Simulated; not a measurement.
# Sc5Al: a closer look at a trial structure, part 3 of 4

Aim: for this structure of Sc5Al, compute bands, density of states and charges, tighten the relaxation, compute its phonons and repeat the electronic structure at other levels of theory.

DFT PBE, scalar-relativistic, plane waves, PAW.

### Step 4. Phonons on a q mesh

input.yaml

```yaml
crystal:
  lattice:
    - [3.254671525, 0.0, 0.0]
    - [0.0, 3.254671525, 0.0]
    - [0.0, 0.0, 13.1146894884]
  atoms:
    - { symbol: Sc, position: [0.0, 0.0, 0.643041164] }
    - { symbol: Sc, position: [0.5, 0.5, 0.8214688654] }
    - { symbol: Sc, position: [0.0, 0.0, 0.0] }
    - { symbol: Sc, position: [0.5, 0.5, 0.1785311346] }
    - { symbol: Sc, position: [0.0, 0.0, 0.356958836] }
    - { symbol: Al, position: [0.5, 0.5, 0.5] }
basis:
  ecutwfc: 420
kpoints:
  mp_grid: { grid: [12, 12, 4] }
hamiltonian:
  xc: pbe
scf:
  occupations: { method: fermi_dirac, width: 0.15 }
output:
  eigenvalues: true
phonons:
  method: dfpt
  eigenvectors: true
  qmesh: [2, 2, 1]
  temperatures: { t_max: 1000, t_step: 100 }
  qpath:
    path:
      - [[0.0, 0.0, 0.0], [0.0, 0.5, 0.0], [0.5, 0.5, 0.0], [0.0, 0.0, 0.0], [0.0, 0.0, 0.5], [0.0, 0.5, 0.5], [0.5, 0.5, 0.5], [0.0, 0.0, 0.5]]
      - [[0.0, 0.5, 0.0], [0.0, 0.5, 0.5]]
      - [[0.5, 0.5, 0.0], [0.5, 0.5, 0.5]]
    npoints: 8
```

Launch:

```console
> dft run input.yaml --threads 1 --pin off --max-ram 2560MiB --backend cpu --events-out ev --progress --plain --runs-dir out
```

The program printed:

```text
Warning: RAYON_NUM_THREADS=1 ignored (pool sized by the plan → 1); use --threads N
band count auto-derived: 37 (N_el = 58.0; filled up to band 29; 35 by the electrons, moments and atoms)
Engine: dft, aarch64-unknown-linux-gnu
Pseudopotentials: kind: paw
Pseudopotential: Sc, paw, valence charge 11, recommended cutoff 420 eV (normal), Sc.paw
Pseudopotential: Al, paw, valence charge 3, recommended cutoff 420 eV (normal), Al.paw
Functional definition: PBE
  parameter kappa = 0.804
  parameter beta = 0.06672455060314922
  exchange = pbe_x(kappa = kappa, mu = beta*pi^2/3)
  correlation = pbe_c(beta = beta)
Crystal: 6 atoms, lattice volume = 138.922 Å³
Basis set: ecut = 420 eV, 2739 PW (Γ), exchange–correlation on 48×48×180 points (8 copies of the dense FFT grid, shifted against one another)
Bands: 37, of which v1, the nominal top of the filled ones, is band 29 counted from 1 (28 counted from 0)
Symmetry: 16 space group operations
k-points: 84 of 576
Non-local potential: Sc, projectors of the file, l = 0: 3, l = 1: 2, l = 2: 3, l = 3: 1
Non-local potential: Al, projectors of the file, l = 0: 2, l = 1: 2, l = 2: 1
PAW form: soft (Blöchl's): semilocal exchange-correlation on the pseudo side does not see the compensation charge
PAW one-centre angular grid: Sc, 590 points (default); XC on 64 Gauss nodes
PAW one-centre angular grid: Al, 110 points (default); XC on 64 Gauss nodes
Initial density: superposition of atomic densities (neutral atoms: chi_scale 0, normalization atom), corrected by the library's trained network
Initial wavefunctions: pseudopotential atomic-orbital guess
Functional: x = pbe(κ = 0.804, μ = 0.2195149727645171), c = pbe(β = 0.06672455060314922)
SCF iter   1: F=—  HF=-11217.668712 eV  |F-HF|=—  |Δ(HF+E_count)|=         —  Δρ=4.22e-3  dr2=2.71e-1  ethr=1.77e-3  ⟨swp⟩=5.0  Hψ=27357  notcnv=0
automatic band count: the SCF goes on with 45 bands, as 37 were too few: they end inside the smearing window of the response
preconditioner: auto → Kerker (q_TF=auto, 2.359 Å⁻¹)  [metal: Δε(μ)=0.012 eV  Ē_g=3.600 eV  σ=0.150 eV  W_gap=0.02  n_scr=28 (ndim 8)  ℏωp=13.4 eV  f_vac=0.000  D(μ)=8.45/eV (n_scr^D=84)]
SCF iter   2: F=—  HF=-11217.661322 eV  |F-HF|=—  |Δ(HF+E_count)|=   7.39e-3  Δρ=1.94e-3  dr2=5.00e-2  ethr=4.67e-4  ⟨swp⟩=1.0  Hψ=4454  notcnv=0
SCF iter   3: F=—  HF=-11217.659751 eV  |F-HF|=—  |Δ(HF+E_count)|=   1.57e-3  Δρ=3.64e-4  dr2=4.73e-4  ethr=8.62e-5  ⟨swp⟩=1.0  Hψ=3780  notcnv=0
SCF iter   4: F=—  HF=-11217.659710 eV  |F-HF|=—  |Δ(HF+E_count)|=   4.09e-5  Δρ=7.50e-5  dr2=1.03e-5  ethr=8.15e-7  ⟨swp⟩=1.8  Hψ=4020  notcnv=0
SCF iter   5: F=—  HF=-11217.659709 eV  |F-HF|=—  |Δ(HF+E_count)|=   2.51e-7  Δρ=2.49e-5  dr2=1.07e-6  ethr=1.77e-8  ⟨swp⟩=2.7  Hψ=6237  notcnv=0
SCF iter   6: F=—  HF=-11217.659709 eV  |F-HF|=—  |Δ(HF+E_count)|=   6.08e-7  Δρ=4.38e-6  dr2=2.64e-8  ethr=1.85e-9  ⟨swp⟩=2.8  Hψ=6264  notcnv=0
SCF iter   7: F=—  HF=-11217.659709 eV  |F-HF|=—  |Δ(HF+E_count)|=  9.82e-10  Δρ=9.98e-7  dr2=2.09e-9  ethr=4.55e-11  ⟨swp⟩=2.8  Hψ=6726  notcnv=0
SCF iter   8: F=—  HF=-11217.659709 eV  |F-HF|=—  |Δ(HF+E_count)|=  1.40e-10  Δρ=2.09e-7  dr2=6.51e-11  ethr=3.60e-12  ⟨swp⟩=1.2  Hψ=3893  notcnv=0
SCF iter   9: F=-11217.659709 eV  HF=-11217.659709 eV  |F-HF|=5.46e-12  |Δ(HF+E_count)|=    0.00e0  Δρ=5.01e-8  dr2=9.44e-12  ethr=1.00e-12  ⟨swp⟩=5.9  Hψ=13189  notcnv=0
the search or the solves at the SCF's close seem to have found levels that the self-consistency loop had missed (the run counts 1). By its estimate they hold under 1e-12 electrons; where the run keeps them, the occupations were computed again with them
SCF 1 converged in 9 iterations: F = -11217.659709 eV  dr2 = 9.44e-12
phonons: the bands overlap, so this run is a metal and interpolates without the dipole-dipole term. If the crystal is really an insulator or semiconductor, its LO-TO splitting is missing
NSCF: frozen V_eff on 84 k-points
NSCF: frozen V_eff on 147 k-points
DFPT response loops at q = (0, 0, 0) (fractional): preconditioner auto → Kerker (q_TF=auto, 2.359 Å⁻¹) (partly filled bands, converged f_vac=0.000); β = 1.00, the filter's whole step (`scf.mixing.beta` (0.50) is not read by the response loops under this deck's `scf.mixing.preconditioner`; to damp them name `kerker` or `kerker_dos`, under which they read `scf.mixing.beta`, and type it under 1.00, their step now; both keys bind the ground state too); Broyden in place of MSR1
NSCF: frozen V_eff on 294 k-points
DFPT response loops at q = (0, -0.5, 0) (fractional): mixed as the last ones told, above
phonons.qmesh, q = [0.0000, -0.5000, 0.0000]: its response loops start from zero, take more passes and end by a threshold: the memory limit or budget leaves too little room for the subspace of the ground state's own states beside the solves, or none could be made (phonons.method)
```

Wall time 51 min (1 thread of Arm Neoverse V1, shared host).

Time ran out before the run ended; nothing from it is used below.

### Step 5. Zone-centre modes

input.yaml: that of step 4 with these lines changed.

```diff
@@ -25,9 +25 @@
   eigenvectors: true
-  qmesh: [2, 2, 1]
-  temperatures: { t_max: 1000, t_step: 100 }
-  qpath:
-    path:
-      - [[0.0, 0.0, 0.0], [0.0, 0.5, 0.0], [0.5, 0.5, 0.0], [0.0, 0.0, 0.0], [0.0, 0.0, 0.5], [0.0, 0.5, 0.5], [0.5, 0.5, 0.5], [0.0, 0.0, 0.5]]
-      - [[0.0, 0.5, 0.0], [0.0, 0.5, 0.5]]
-      - [[0.5, 0.5, 0.0], [0.5, 0.5, 0.5]]
-    npoints: 8
```

Launch:

```console
> dft run input.yaml --threads 1 --pin off --max-ram 2560MiB --backend cpu --events-out ev --progress --plain --runs-dir out
```

The program printed:

```text
Warning: RAYON_NUM_THREADS=1 ignored (pool sized by the plan → 1); use --threads N
band count auto-derived: 37 (N_el = 58.0; filled up to band 29; 35 by the electrons, moments and atoms)
zone centre: on kpoints.mp_grid the ground state, and the responses unless they are solved on pairs of k-points, stand on 147 of the mesh's 576 k-points, reduced under 4 symmetry operations, with k and −k counted as one. Each operation leaves every solved displacement unchanged or reverses it
Engine: dft, aarch64-unknown-linux-gnu
Pseudopotentials: kind: paw
Pseudopotential: Sc, paw, valence charge 11, recommended cutoff 420 eV (normal), Sc.paw
Pseudopotential: Al, paw, valence charge 3, recommended cutoff 420 eV (normal), Al.paw
Functional definition: PBE
  parameter kappa = 0.804
  parameter beta = 0.06672455060314922
  exchange = pbe_x(kappa = kappa, mu = beta*pi^2/3)
  correlation = pbe_c(beta = beta)
Crystal: 6 atoms, lattice volume = 138.922 Å³
Basis set: ecut = 420 eV, 2739 PW (Γ), exchange–correlation on 48×48×180 points (8 copies of the dense FFT grid, shifted against one another)
Bands: 37, of which v1, the nominal top of the filled ones, is band 29 counted from 1 (28 counted from 0)
Symmetry: 16 space group operations
k-points: 147 of 576 (irreducible under 4 space group operations, time reversal used)
Non-local potential: Sc, projectors of the file, l = 0: 3, l = 1: 2, l = 2: 3, l = 3: 1
Non-local potential: Al, projectors of the file, l = 0: 2, l = 1: 2, l = 2: 1
PAW form: soft (Blöchl's): semilocal exchange-correlation on the pseudo side does not see the compensation charge
PAW one-centre angular grid: Sc, 590 points (default); XC on 64 Gauss nodes
PAW one-centre angular grid: Al, 110 points (default); XC on 64 Gauss nodes
Initial density: superposition of atomic densities (neutral atoms: chi_scale 0, normalization atom), corrected by the library's trained network
Initial wavefunctions: pseudopotential atomic-orbital guess
Functional: x = pbe(κ = 0.804, μ = 0.2195149727645171), c = pbe(β = 0.06672455060314922)
SCF iter   1: F=—  HF=-11217.668660 eV  |F-HF|=—  |Δ(HF+E_count)|=         —  Δρ=4.22e-3  dr2=2.71e-1  ethr=1.77e-3  ⟨swp⟩=5.0  Hψ=47780  notcnv=0
automatic band count: the SCF goes on with 45 bands, as 37 were too few: they end inside the smearing window of the response
preconditioner: auto → Kerker (q_TF=auto, 2.359 Å⁻¹)  [metal: Δε(μ)=0.012 eV  Ē_g=3.600 eV  σ=0.150 eV  W_gap=0.02  n_scr=28 (ndim 8)  ℏωp=13.4 eV  f_vac=0.000  D(μ)=8.45/eV (n_scr^D=84)]
SCF iter   2: F=—  HF=-11217.661325 eV  |F-HF|=—  |Δ(HF+E_count)|=   7.34e-3  Δρ=1.94e-3  dr2=5.00e-2  ethr=4.67e-4  ⟨swp⟩=1.0  Hψ=7795  notcnv=0
SCF iter   3: F=—  HF=-11217.659753 eV  |F-HF|=—  |Δ(HF+E_count)|=   1.57e-3  Δρ=3.63e-4  dr2=4.72e-4  ethr=8.62e-5  ⟨swp⟩=1.0  Hψ=6615  notcnv=0
SCF iter   4: F=—  HF=-11217.659713 eV  |F-HF|=—  |Δ(HF+E_count)|=   4.02e-5  Δρ=7.48e-5  dr2=1.03e-5  ethr=8.14e-7  ⟨swp⟩=1.8  Hψ=7010  notcnv=0
SCF iter   5: F=—  HF=-11217.659709 eV  |F-HF|=—  |Δ(HF+E_count)|=   4.07e-6  Δρ=2.48e-5  dr2=1.04e-6  ethr=1.78e-8  ⟨swp⟩=2.7  Hψ=10816  notcnv=0
SCF iter   6: F=—  HF=-11217.659709 eV  |F-HF|=—  |Δ(HF+E_count)|=   1.16e-7  Δρ=4.42e-6  dr2=2.60e-8  ethr=1.80e-9  ⟨swp⟩=2.8  Hψ=10927  notcnv=0
SCF iter   7: F=—  HF=-11217.659709 eV  |F-HF|=—  |Δ(HF+E_count)|=   1.15e-9  Δρ=1.01e-6  dr2=2.17e-9  ethr=4.49e-11  ⟨swp⟩=2.6  Hψ=11429  notcnv=0
SCF iter   8: F=—  HF=-11217.659709 eV  |F-HF|=—  |Δ(HF+E_count)|=  1.49e-10  Δρ=2.13e-7  dr2=6.76e-11  ethr=3.75e-12  ⟨swp⟩=1.2  Hψ=6713  notcnv=0
SCF iter   9: F=-11217.659709 eV  HF=-11217.659709 eV  |F-HF|=7.28e-12  |Δ(HF+E_count)|=    0.00e0  Δρ=5.01e-8  dr2=9.84e-12  ethr=1.00e-12  ⟨swp⟩=6.0  Hψ=23279  notcnv=0
the search or the solves at the SCF's close seem to have found levels that the self-consistency loop had missed (the run counts 2). By its estimate they hold under 1e-12 electrons; where the run keeps them, the occupations were computed again with them
SCF 1 converged in 9 iterations: F = -11217.659709 eV  dr2 = 9.84e-12
DFPT response loops at Γ: preconditioner auto → Kerker (q_TF=auto, 2.359 Å⁻¹) (partly filled bands, converged f_vac=0.000); β = 1.00, the filter's whole step (`scf.mixing.beta` (0.50) is not read by the response loops under this deck's `scf.mixing.preconditioner`; to damp them name `kerker` or `kerker_dos`, under which they read `scf.mixing.beta`, and type it under 1.00, their step now; both keys bind the ground state too); Broyden in place of MSR1
the run's response loops start from zero, take more passes and end by a threshold: the memory limit or budget leaves too little room for the subspace of the ground state's own states beside the solves, or none could be made (phonons.method)
```

Run time: 17 min. Hardware: 1 thread of Arm Neoverse V1, shared host.

The run hit its time limit, so its numbers aren't used.

[end of part 3 of 4]
